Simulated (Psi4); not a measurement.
**singlet FH2O2Si−: CAM-B3LYP/aug-cc-pVDZ**

We compute energy and forces of singlet FH2O2Si−. 

The results are computed with Psi4 1.11.

### 1 The molecule

FH2O2Si− has 6 atoms, charge -1, and is taken as a singlet. SMILES of the parent species: `O[Si](O)F`. Geometry: relaxed at PBE0-D4/def2-TZVP. That shape belongs to the parent species and isn't relaxed for this state.

Bond lengths: O1–Si2 1.630 Å, Si2–O3 1.639 Å, Si2–F4 1.594 Å, O1–H5 0.959 Å, O3–H6 0.959 Å. Angles: O1–Si2–O3 107.8°, O1–Si2–F4 105.4°, O3–Si2–F4 111.3°, Si2–O1–H5 117.1°, Si2–O3–H6 117.8°.

### 2 Energy and forces at CAM-B3LYP/aug-cc-pVDZ

Input file input.in:

```
memory 1.6 GB

molecule {
  -1 1
  O
  Si 1 1.630144
  O 2 1.63902 1 107.84781
  F 2 1.593818 1 105.41449 3 118.9536
  H 1 0.959316 2 117.08135 4 164.10462
  H 3 0.959255 2 117.78145 4 72.15966
  symmetry c1
}

set {
  basis                aug-cc-pVDZ
  puream               true
  e_convergence        1e-09
  d_convergence        1e-08
  scf_type             pk
  dft_radial_points    99
  dft_spherical_points 590
}

e_tot, wfn = gradient("cam-b3lyp", return_wfn=True)
oeprop(wfn, "MULLIKEN_CHARGES", "MAYER_INDICES", "QUADRUPOLE")
```

Command:

```console
$ psi4 input.in input.out -n 1
```

input.out:

```text
Psi4 1.11 release

  Memory set to   1.490 GiB by Python driver.

gradient() will perform analytic gradient computation.

   => Loading Basis Set <=

    Name: AUG-CC-PVDZ
    Role: ORBITAL
    Keyword: BASIS

         ---------------------------------------------------------
                                   SCF
                              RKS Reference
                        1 Threads,   1525 MiB Core
         ---------------------------------------------------------

  ==> Geometry <==

    Molecular point group: c1
    Full point group: C1

    Geometry (in Angstrom), charge = -1, multiplicity = 1:

       Center              X                  Y                   Z               Mass
    ------------   -----------------  -----------------  -----------------  -----------------
         O           -0.306531316850     0.162647994447    -1.498979707536    15.994914619570
         SI          -0.306531316850     0.162647994447     0.131164292464    27.976926534650
         O           -0.306531316850    -1.397492490214     0.633507032557    15.994914619570
         F            1.037912005789     0.906462426235     0.554801000504    18.998403162730
         H           -0.912087631950    -0.439724459177    -1.935713223783     1.007825032230
         H           -0.414513788041    -1.565085179675     1.571815420764     1.007825032230

  Running in c1 symmetry.

  Rotational constants: A =      0.24984  B =      0.23666  C =      0.13297 [cm^-1]
  Rotational constants: A =   7489.92166  B =   7094.76650  C =   3986.38581 [MHz]
  Nuclear repulsion =  177.531809830257600

  Charge       = -1
  Multiplicity = 1
  Electrons    = 42
  Nalpha       = 21
  Nbeta        = 21

  ==> Algorithm <==

  SCF Algorithm Type is PK.
  DIIS enabled.
  MOM disabled.
  Fractional occupation disabled.
  Guess Type is SAD.
  Energy threshold   = 1.00e-09
  Density threshold  = 1.00e-08
  Integral threshold = 1.00e-12

[... 114 lines left out ...]
                        Total Energy        Delta E     RMS |[F,P]|
[... 2 lines left out ...]
   @RKS iter   1:  -540.64843624236460   -3.19634e-01   9.15136e-03 DIIS/ADIIS
[... 1 line left out ...]
   @RKS iter   3:  -541.08811416631761   -1.11702e+00   6.91674e-04 DIIS/ADIIS
[... 1 line left out ...]
   @RKS iter   5:  -541.09210465902277   -2.18113e-03   1.08877e-04 DIIS/ADIIS
[... 1 line left out ...]
   @RKS iter   7:  -541.09220534219935   -1.63008e-05   8.82958e-06 DIIS
[... 1 line left out ...]
   @RKS iter   9:  -541.09220676396171   -9.50075e-08   1.74183e-06 DIIS
[... 1 line left out ...]
   @RKS iter  11:  -541.09220679926011   -4.55850e-09   1.16386e-07 DIIS
[... 1 line left out ...]
   @RKS iter  13:  -541.09220679996258   -5.79803e-11   6.66004e-09 DIIS
[... 28 lines left out ...]
    Final Occupation by Irrep:
[... 9 lines left out ...]
    Nuclear Repulsion Energy =            177.5318098302576004
[... 1 line left out ...]
    Two-Electron Energy =                 429.3266476164525329
[... 1 line left out ...]
    Empirical Dispersion Energy =           0.0000000000000000
[... 1 line left out ...]
    Total Energy =                       -541.0922067999625824
[... 15 lines left out ...]
 Dipole Y            :          1.8403177           -2.7369505           -0.8966328
[... 100 lines left out ...]
    Weights Tolerance      =       1.00E-15
[... 22 lines left out ...]
 L = 1.  Multiply by 2.5417464519 to convert [e a0] to [Debye]
 Dipole X            :          2.8908590           -2.2323956            0.6584634
 Dipole Y            :          1.8403177           -2.7369505           -0.8966328
 Dipole Z            :          0.4883359           -0.8658160           -0.3774801
 Magnitude           :                                                    1.1747407

 L = 2.  Multiply by 1.3450342976 to convert [e a0^2] to [Debye ang]
 Quadrupole XX       :        -80.2836224           48.2733721          -32.0102503
 Quadrupole XY       :        -40.8879624           42.3079226            1.4199602
 Quadrupole XZ       :        -25.9980253           28.0542312            2.0562059
[... 5 lines of this table left out ...]
 Traceless ZZ        :        -22.7284970           25.0783897            2.3498927

 ------------------------------------------------------------------------------------
  Mulliken Charges: (a.u.)
   Center  Symbol    Alpha    Beta     Spin     Total
       1     O     4.21490  4.21490  0.00000 -0.42979
       2    SI     6.73263  6.73263  0.00000  0.53474
       3     O     4.19236  4.19236  0.00000 -0.38473
       4     F     4.76167  4.76167  0.00000 -0.52333
       5     H     0.54633  0.54633  0.00000 -0.09266
       6     H     0.55211  0.55211  0.00000 -0.10422

   Total alpha = 21.00000, Total beta = 21.00000, Total charge = -1.00000

  Mayer Bond Indices:

  Irrep: 1 Size: 6 x 6

                 1                   2                   3                   4                   5

    1     0.00000000000000     0.29052369431609     0.00853044368568    -0.00961871406408     1.05442377291649
    2     0.29052369431609     0.00000000000000     0.26507253926783     0.29160376060408     0.35193034434740
    3     0.00853044368568     0.26507253926783     0.00000000000000    -0.00346472838343    -0.02498524381821
    4    -0.00961871406408     0.29160376060408    -0.00346472838343     0.00000000000000    -0.01460554355211
    5     1.05442377291649     0.35193034434740    -0.02498524381821    -0.01460554355211     0.00000000000000
    6    -0.02246516231762     0.36973800055026     1.05035659939569    -0.01738686295031     0.02690906584022

                 6

    1    -0.02246516231762
    2     0.36973800055026
    3     1.05035659939569
    4    -0.01738686295031
    5     0.02690906584022
    6     0.00000000000000

  Atomic Valences:

 #  #
 Irrep: 1
      1:    1.321394034536541
      2:    1.568868339085651
      3:    1.295509610147559
      4:    0.246527911654150
      5:    1.393672395733786
      6:    1.407151640518246

    Psi4 run time: 0:02:11.87
```

Wall time 2.2 min (1 thread of Intel Xeon Platinum 8259CL at 2.50GHz (Skylake/Cascade Lake), shared host); peak memory 0.9 GiB.

### 3 Outcome

At CAM-B3LYP/aug-cc-pVDZ:

| quantity | value |
| --- | --- |
| total energy | -541.09221 Eh |
| HOMO energy | -0.43 eV |
| LUMO energy | 3.59 eV |
| HOMO–LUMO gap | 4.02 eV |
| largest force on an atom | 6.159 eV/Å |

What this shows: Mulliken charges run from -0.52 on F4 to +0.53 on Si2; in a basis this large or diffuse they mean little.
